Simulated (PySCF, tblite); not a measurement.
# C5H12GeSi2: geometry, infrared bands and NMR shifts

What infrared bands and NMR shifts should C5H12GeSi2 (`CC#[C][Ge@@H]1[SiH2]C[Si@@H]1C`) show?

Programs: tblite 0.8.0 and PySCF 2.14.0, with density-fitted response routines of our own. Each step states its level of theory. These are calculated values for one molecule in the gas phase, unless marked as measured. Atoms count from 0, in the outputs and in this text.

### 1 The molecule as given

20 atoms, charge 0, multiplicity 1; geometry from: force field or distance geometry start.

Bonds of the start (Å): C0–C1 1.48, C1–C2 1.19, C2–Ge3 1.91, Ge3–Si4 2.30, Si4–C5 1.88, C5–Si6 1.88, Si6–C7 1.87, Si6–Ge3 2.30, C0–H8 1.11, C0–H9 1.10, C0–H10 1.11, Ge3–H11 1.54, Si4–H12 1.47, Si4–H13 1.47, C5–H14 1.11, C5–H15 1.10, Si6–H16 1.47, C7–H17 1.10, C7–H18 1.12, C7–H19 1.11.

### 2 Relaxing the molecule with GFN2-xTB

What the job is given:

```
{"job": {"kind": "relax", "xc": "GFN2-xTB", "basis": "xTB"}, "charge": 0, "multiplicity": 1}
C      3.442900    -1.996500    -0.050900
C      2.313300    -1.183400    -0.554300
C      1.407100    -0.528100    -0.947000
Ge    -0.053000     0.523700    -1.587300
Si    -0.287500     2.465600    -0.377800
C     -1.854600     1.829400     0.439300
Si    -1.956800     0.135200    -0.359000
C     -1.676100    -1.221300     0.899100
H      4.249400    -1.327700     0.306900
H      3.813900    -2.637400    -0.864500
H      3.083600    -2.633300     0.786800
H     -0.247600     0.627200    -3.110600
H     -0.566200     3.616500    -1.251600
H      0.811700     2.647500     0.577500
H     -1.721300     1.760900     1.542600
H     -2.729000     2.454900     0.184600
H     -3.156500    -0.038800    -1.182700
H     -0.763000    -1.017300     1.475900
H     -2.551700    -1.273400     1.588400
H     -1.563700    -2.193300     0.373200
```

Started as:

```sh
> OMP_NUM_THREADS=1 python probes_run.py task.json out
```

The driver reads the jobs from task.json and runs them one after another.

Output:

```text
step      E/eV     max force
  0    -601.16396    3.325
  1    -601.12665    6.114
  2    -601.34249    0.865
  3    -601.37710    0.664
  4    -601.43345    1.288
  5    -601.47898    0.957
  6    -601.51328    0.345
  7    -601.53737    0.360
  8    -601.55667    0.475
  9    -601.57481    0.397
 10    -601.59032    0.292
 11    -601.60038    0.198
 12    -601.60563    0.249
 13    -601.60946    0.215
 14    -601.61375    0.151
 15    -601.61766    0.163
 16    -601.62058    0.168
 17    -601.62254    0.102
 18    -601.62385    0.081
 19    -601.62484    0.069
 20    -601.62570    0.088
 21    -601.62644    0.067
 22    -601.62698    0.062
 23    -601.62732    0.046
 24    -601.62759    0.046
 25    -601.62793    0.057
 26    -601.62833    0.074
 27    -601.62871    0.068
 28    -601.62899    0.046
 29    -601.62922    0.051
 30    -601.62943    0.046
 31    -601.62961    0.040
 32    -601.62977    0.042
 33    -601.62993    0.043
 34    -601.63012    0.041
 35    -601.63035    0.044
 36    -601.63059    0.049
 37    -601.63083    0.055
 38    -601.63109    0.054
 39    -601.63136    0.042
 40    -601.63157    0.035
 41    -601.63170    0.028
 42    -601.63182    0.030
 43    -601.63197    0.036
 44    -601.63218    0.040
 45    -601.63240    0.037
 46    -601.63260    0.036
 47    -601.63276    0.047
 48    -601.63292    0.046
 49    -601.63309    0.040
 50    -601.63329    0.039
 51    -601.63353    0.044
 52    -601.63381    0.065
 53    -601.63411    0.062
 54    -601.63440    0.044
 55    -601.63468    0.047
 56    -601.63496    0.048
 57    -601.63522    0.061
 58    -601.63543    0.044
 59    -601.63557    0.030
 60    -601.63569    0.027
 61    -601.63583    0.031
 62    -601.63598    0.038
 63    -601.63617    0.032
 64    -601.63638    0.043
 65    -601.63661    0.040
 66    -601.63685    0.043
 67    -601.63708    0.044
 68    -601.63729    0.033
 69    -601.63748    0.037
 70    -601.63764    0.035
 71    -601.63780    0.042
 72    -601.63799    0.048
 73    -601.63819    0.038
 74    -601.63832    0.023
 75    -601.63838    0.015
 76    -601.63841    0.015
 77    -601.63845    0.021
 78    -601.63851    0.029
 79    -601.63864    0.030
 80    -601.63872    0.016
 81    -601.63876    0.011
 82    -601.63878    0.011
 83    -601.63881    0.016
 84    -601.63884    0.014
 85    -601.63887    0.011
 86    -601.63889    0.012
 87    -601.63891    0.012
 88    -601.63894    0.018
 89    -601.63899    0.017
 90    -601.63903    0.012
 91    -601.63907    0.014
 92    -601.63912    0.018
 93    -601.63918    0.023
 94    -601.63926    0.023
 95    -601.63936    0.023
 96    -601.63945    0.017
 97    -601.63951    0.019
 98    -601.63954    0.012
 99    -601.63957    0.010
100    -601.63959    0.012
101    -601.63963    0.020
102    -601.63968    0.023
103    -601.63973    0.016
104    -601.63977    0.016
105    -601.63982    0.025
106    -601.63985    0.061
107    -601.63991    0.028
108    -601.63999    0.042
109    -601.64006    0.042
110    -601.64011    0.022
111    -601.64019    0.024
112    -601.64029    0.044
113    -601.64041    0.058
114    -601.64051    0.043
115    -601.64057    0.016
116    -601.64061    0.014
117    -601.64065    0.024
118    -601.64069    0.028
119    -601.64075    0.022
120    -601.64081    0.017
121    -601.64087    0.021
122    -601.64093    0.023
123    -601.64098    0.015
124    -601.64101    0.012
125    -601.64102    0.011
126    -601.64104    0.010
127    -601.64105    0.009
```

The steps of the relaxation: (not every step is listed) (the energy doesn't fall at every step)

| step | energy from step 0 (eV) | largest force (eV/Å) |
| --- | --- | --- |
| 0 | 0.0000 | 3.3250 |
| 1 | 0.0373 | 6.1142 |
| 2 | -0.1785 | 0.8649 |
| 3 | -0.2131 | 0.6641 |
| 4 | -0.2695 | 1.2876 |
| 5 | -0.3150 | 0.9571 |
| 6 | -0.3493 | 0.3451 |
| 7 | -0.3734 | 0.3596 |
| 8 | -0.3927 | 0.4753 |
| 19 | -0.4609 | 0.0691 |
| 30 | -0.4655 | 0.0462 |
| 41 | -0.4677 | 0.0282 |
| 52 | -0.4699 | 0.0645 |
| 63 | -0.4722 | 0.0323 |
| 74 | -0.4744 | 0.0230 |
| 85 | -0.4749 | 0.0111 |
| 96 | -0.4755 | 0.0175 |
| 107 | -0.4760 | 0.0281 |
| 118 | -0.4767 | 0.0279 |
| 122 | -0.4770 | 0.0226 |
| 123 | -0.4770 | 0.0150 |
| 124 | -0.4771 | 0.0115 |
| 125 | -0.4771 | 0.0110 |
| 126 | -0.4771 | 0.0096 |
| 127 | -0.4771 | 0.0094 |

Close pairs (by a distance rule), those that changed most:

| bond | before (Å) | after (Å) | change (Å) |
| --- | --- | --- | --- |
| Ge3–Si6 | 2.299 | 2.381 | +0.082 |
| Ge3–Si4 | 2.300 | 2.369 | +0.069 |
| C5–Si6 | 1.876 | 1.933 | +0.057 |
| Si4–C5 | 1.878 | 1.928 | +0.050 |
| C0–C1 | 1.480 | 1.448 | -0.032 |
| C7–H18 | 1.116 | 1.086 | -0.030 |
| Si6–C7 | 1.871 | 1.899 | +0.028 |
| C7–H19 | 1.111 | 1.086 | -0.025 |

The final coordinates are the input of the step that follows.

### 3 Harmonic vibrations with GFN2-xTB

What the job is given:

```
{"job": {"kind": "ir", "xc": "GFN2-xTB", "basis": "xTB"}, "charge": 0, "multiplicity": 1}
C      3.623244    -2.031613    -0.218549
C      2.489221    -1.234319    -0.638583
C      1.551532    -0.567839    -1.004188
Ge     0.041093     0.489039    -1.474401
Si    -0.249459     2.547689    -0.338951
C     -1.923893     1.865780     0.331324
Si    -2.011441     0.058676    -0.347963
C     -1.926340    -1.229821     1.044688
H      4.420769    -1.383052     0.144113
H      4.000007    -2.617854    -1.056634
H      3.328186    -2.709669     0.582426
H      0.110864     0.473890    -3.001704
H     -0.437193     3.768596    -1.130900
H      0.671066     2.867300     0.758249
H     -1.979626     1.907151     1.418233
H     -2.761224     2.463143    -0.027185
H     -3.237181    -0.164398    -1.136002
H     -1.012074    -1.116011     1.620345
H     -2.766338    -1.139805     1.726645
H     -1.936361    -2.236205     0.637518
```

Output:

```text
mode    cm-1     km/mol
  1     -24.2      0.01
  2      30.4      0.19
  3      36.0      0.08
  4      53.5      0.20
  5     115.0      0.76
  6     118.7      0.48
  7     162.1     10.22
  8     168.0      7.91
  9     189.7     27.33
 10     263.1      0.96
 11     308.6     10.87
 12     310.3      3.30
 13     319.4      1.10
 14     347.4     10.84
 15     367.9     34.51
 16     422.2     16.34
 17     447.1    102.57
 18     505.4      4.68
 19     560.2     80.00
 20     590.9     28.63
 21     604.1    146.61
 22     637.4    125.12
 23     649.7    230.61
 24     697.7    191.08
 25     707.4     86.80
 26     764.7    132.03
 27     784.7    242.19
 28     811.9    203.47
 29     824.5     75.61
 30     959.1      2.21
 31    1016.7      4.38
 32    1017.7      3.88
 33    1054.7      2.35
 34    1101.1     67.38
 35    1366.0      7.82
 36    1384.0      0.56
 37    1454.8      5.21
 38    1455.7      5.86
 39    1465.8      2.03
 40    1484.7      0.27
 41    1488.9      0.31
 42    1761.2    627.80
 43    2143.3    405.32
 44    2202.8    516.85
 45    2207.2    243.00
 46    2289.5    103.31
 47    2979.2     33.41
 48    2992.8     16.02
 49    2997.7     21.30
 50    2999.3     20.27
 51    3006.9     36.06
 52    3031.2     28.00
 53    3035.7     31.81
 54    3040.0     17.53
```

The strongest bands and the atoms that carry them (share of the mass-weighted mode):

| cm⁻¹ | km/mol | atoms |
| --- | --- | --- |
| 650 | 230.6 | H11 79 % |
| 698 | 191.1 | C5 28 %, H13 16 %, H12 12 %, Si6 11 % |
| 785 | 242.2 | H13 45 %, H12 45 % |
| 812 | 203.5 | H18 34 %, H19 29 %, C7 15 % |
| 1761 | 627.8 | H11 99 % |
| 2143 | 405.3 | H16 96 % |
| 2203 | 516.9 | H12 52 %, H13 44 % |
| 2207 | 243.0 | H13 53 %, H12 45 % |

### 4 NMR shieldings: PBE0/pcSseg-1

Same as in step 3 but for these lines:

```diff
@@ -1,2 +1,2 @@
-{"job": {"kind": "ir", "xc": "GFN2-xTB", "basis": "xTB"}, "charge": 0, "multiplicity": 1}
+{"job": {"kind": "nmr", "xc": "PBE0", "basis": "pcSseg-1"}, "charge": 0, "multiplicity": 1}
 C      3.623244    -2.031613    -0.218549
```

With the program's defaults for keys left out, this is: GIAO PBE0/pcSseg-1 NMR shielding, non-relativistic, gas phase.

Output:

```text
coarse grid: 75808 points
cycle   1  E = -2852.5713647757  dE = -1.699e-02  |g| = 1.003e+00  |ddm| = 4.641e+00
cycle   2  E = -2852.5169577560  dE =  5.441e-02  |g| = 1.063e+00  |ddm| = 1.556e+00
cycle   3  E = -2852.6871641968  dE = -1.702e-01  |g| = 1.081e-01  |ddm| = 9.692e-01
cycle   4  E = -2852.6892479402  dE = -2.084e-03  |g| = 5.557e-02  |ddm| = 1.607e-01
cycle   5  E = -2852.6899048140  dE = -6.569e-04  |g| = 2.111e-02  |ddm| = 5.208e-02
cycle   6  E = -2852.6900225319  dE = -1.177e-04  |g| = 3.553e-03  |ddm| = 2.262e-02
cycle   7  E = -2852.6900253584  dE = -2.827e-06  |g| = 1.176e-03  |ddm| = 4.312e-03
final grid: 157400 points
cycle   8  E = -2852.6899850219  dE =  2.488e-07  |g| = 1.605e-03  |ddm| = 4.956e-03
cycle   9  E = -2852.6899843561  dE =  6.658e-07  |g| = 2.275e-03  |ddm| = 5.472e-03
cycle  10  E = -2852.6899857382  dE = -1.382e-06  |g| = 9.412e-05  |ddm| = 2.996e-03
cycle  11  E = -2852.6899857412  dE = -3.011e-09  |g| = 2.466e-05  |ddm| = 1.996e-04
cycle  12  E = -2852.6899857413  dE = -9.186e-11  |g| = 6.031e-06  |ddm| = 2.054e-05
converged SCF energy = -2852.6899857413

GIAO shielding tensors (ppm)
atom      isotropic    diamagn.    paramagn.     s11        s22        s33       span
  0 C      180.399     252.169     -71.770    171.846    172.151    197.201     25.355
  1 C       69.893     275.340    -205.447    -24.083    -21.615    255.377    279.459
  2 C      106.997     270.857    -163.860     20.257     25.949    274.784    254.526
  3 Ge    1554.519    2761.437   -1206.918   1455.016   1537.496   1671.046    216.031
  4 Si     394.252     880.964    -486.712    339.237    379.986    463.533    124.296
  5 C      189.504     259.057     -69.553    170.632    193.581    204.301     33.668
  6 Si     353.247     881.085    -527.838    294.609    357.922    407.210    112.601
  7 C      188.782     253.853     -65.071    178.950    191.113    196.284     17.334
  8 H       29.653      28.402       1.252     24.504     28.016     36.439     11.935
  9 H       29.666      25.738       3.929     24.456     27.850     36.693     12.237
 10 H       29.682      31.462      -1.780     24.352     28.483     36.212     11.860
 11 H       26.604      29.793      -3.189     19.564     22.715     37.533     17.968
 12 H       26.942      29.359      -2.416     23.072     24.958     32.797      9.725
 13 H       26.872      29.570      -2.698     23.565     24.925     32.127      8.562
 14 H       31.256      31.955      -0.699     26.503     28.624     38.640     12.138
 15 H       30.969      29.081       1.887     26.087     28.095     38.724     12.638
 16 H       26.484      29.445      -2.961     23.559     24.305     31.589      8.030
 17 H       30.920      34.601      -3.681     26.412     30.201     36.147      9.735
 18 H       31.222      29.146       2.076     26.427     28.034     39.205     12.778
 19 H       31.370      31.142       0.227     26.826     28.251     39.033     12.207
```

Run time: 1.7 min. Hardware: 1 thread of Arm Neoverse N1, shared host; peak memory 1.2 GiB.

Shifts follow as δ = σ(reference) − σ, with reference shieldings (ppm) from runs at the same level and on the same kind of geometry: ¹H TMS 31.72, ¹³C TMS 186.9, ²⁹Si TMS 349.2, ⁷³Ge GeMe4 1331. The references are single molecules in the gas phase. Atoms listed in one row are averaged.

| atoms | environment | σ (ppm) | δ (ppm) |
| --- | --- | --- | --- |
| C1 | alkyne carbon | 69.9 | 117.0 |
| C2 | alkyne carbon | 107.0 | 79.9 |
| C0 | propargylic methyl carbon | 180.4 | 6.5 |
| C7 | methyl carbon bonded to Si | 188.8 | -1.9 |
| C5 | sp3 CH2 bonded to 2 Si | 189.5 | -2.6 |
| H16 | hydrogen on a silicon bonded to 2 C, Ge, in a 4-membered ring | 26.48 | 5.23 |
| H11 | hydrogen on a germanium bonded to C, 2 Si, in a 4-membered ring | 26.60 | 5.11 |
| H13 | hydrogen on a silicon bonded to C, Ge, in a 4-membered ring | 26.87 | 4.84 |
| H12 | hydrogen on a silicon bonded to C, Ge, in a 4-membered ring | 26.94 | 4.77 |
| H8, H9, H10 | hydrogen on a propargylic methyl carbon | 29.67 | 2.05 |
| H15 | hydrogen on an sp3 CH2 bonded to 2 Si | 30.97 | 0.75 |
| H17, H18, H19 | hydrogen on a methyl carbon bonded to Si | 31.17 | 0.55 |
| H14 | hydrogen on an sp3 CH2 bonded to 2 Si | 31.26 | 0.46 |
| Ge3 | germanium bonded to C, 2 Si, H, in a 4-membered ring | 1555 | -224 |
| Si6 | silicon bonded to 2 C, Ge, H, in a 4-membered ring | 353.2 | -4.1 |
| Si4 | silicon bonded to C, Ge, 2 H, in a 4-membered ring | 394.3 | -45.1 |

Charges from the same density, by scheme (e):

| atoms | Mulliken | IAO | Hirshfeld | ESP fit |
| --- | --- | --- | --- | --- |
| C0 | -0.16 | -0.44 | -0.10 | -0.53 |
| C1 | -0.30 | -0.02 | -0.04 | 0.14 |
| C2 | -0.33 | -0.33 | -0.19 | -0.28 |
| Ge3 | -0.21 | 0.23 | 0.18 | -0.14 |
| Si4 | 0.62 | 0.48 | 0.24 | 0.43 |
| C5 | -0.87 | -0.82 | -0.26 | -0.50 |
| Si6 | 0.79 | 0.66 | 0.29 | 0.63 |
| C7 | -0.60 | -0.70 | -0.21 | -0.65 |

Mayer bond orders: C0–C1 1.17, C1–C2 2.76, C2–Ge3 0.77, Ge3–Si4 0.85, Si4–C5 0.89, C5–Si6 0.87, Si6–C7 0.99, Si6–Ge3 0.82.

Ring of atoms Ge3, Si4, C5, Si6: NICS(0) 1.8, NICS(1) -0.5, NICS(1)zz 6.5 ppm (means of both faces).

### 5 Results

| quantity | value |
| --- | --- |
| strongest single infrared mode (GFN2-xTB) | 1761 cm⁻¹, 628 km/mol |
| zero-point energy (GFN2-xTB) | 88.3 kcal/mol |
| ¹³C shifts against TMS (PBE0/pcSseg-1) | 117.0, 79.9, 6.5, -1.9, -2.6 ppm |
| ¹H shifts against TMS (PBE0/pcSseg-1, means over atoms taken as alike) | 5.23, 5.11, 4.84, 4.77, 2.05, 0.75, 0.55, 0.46 ppm |
| ⁷³Ge shifts against GeMe4 (PBE0/pcSseg-1) | -224 ppm |
| ²⁹Si shifts against TMS (PBE0/pcSseg-1) | -4.1, -45.1 ppm |

**Reading.** Over 127 steps the energy fell by 0.477 eV; of the close pairs, Ge3–Si6 changed most, 2.299 to 2.381 Å. The lowest mode is imaginary (24i cm⁻¹), so the xTB geometry is not a minimum. The strongest single mode, at 1761 cm⁻¹, moves mainly H11. Unscaled tight-binding wavenumbers are off by several per cent, some by more. Its intensities can rank the bands wrongly. At PBE0/pcSseg-1: The widest tensor belongs to C1: span 279 ppm, with a paramagnetic part of -205 ppm. Spin-orbit coupling is left out, which matters for shieldings and couplings at and beside the heavy atoms.
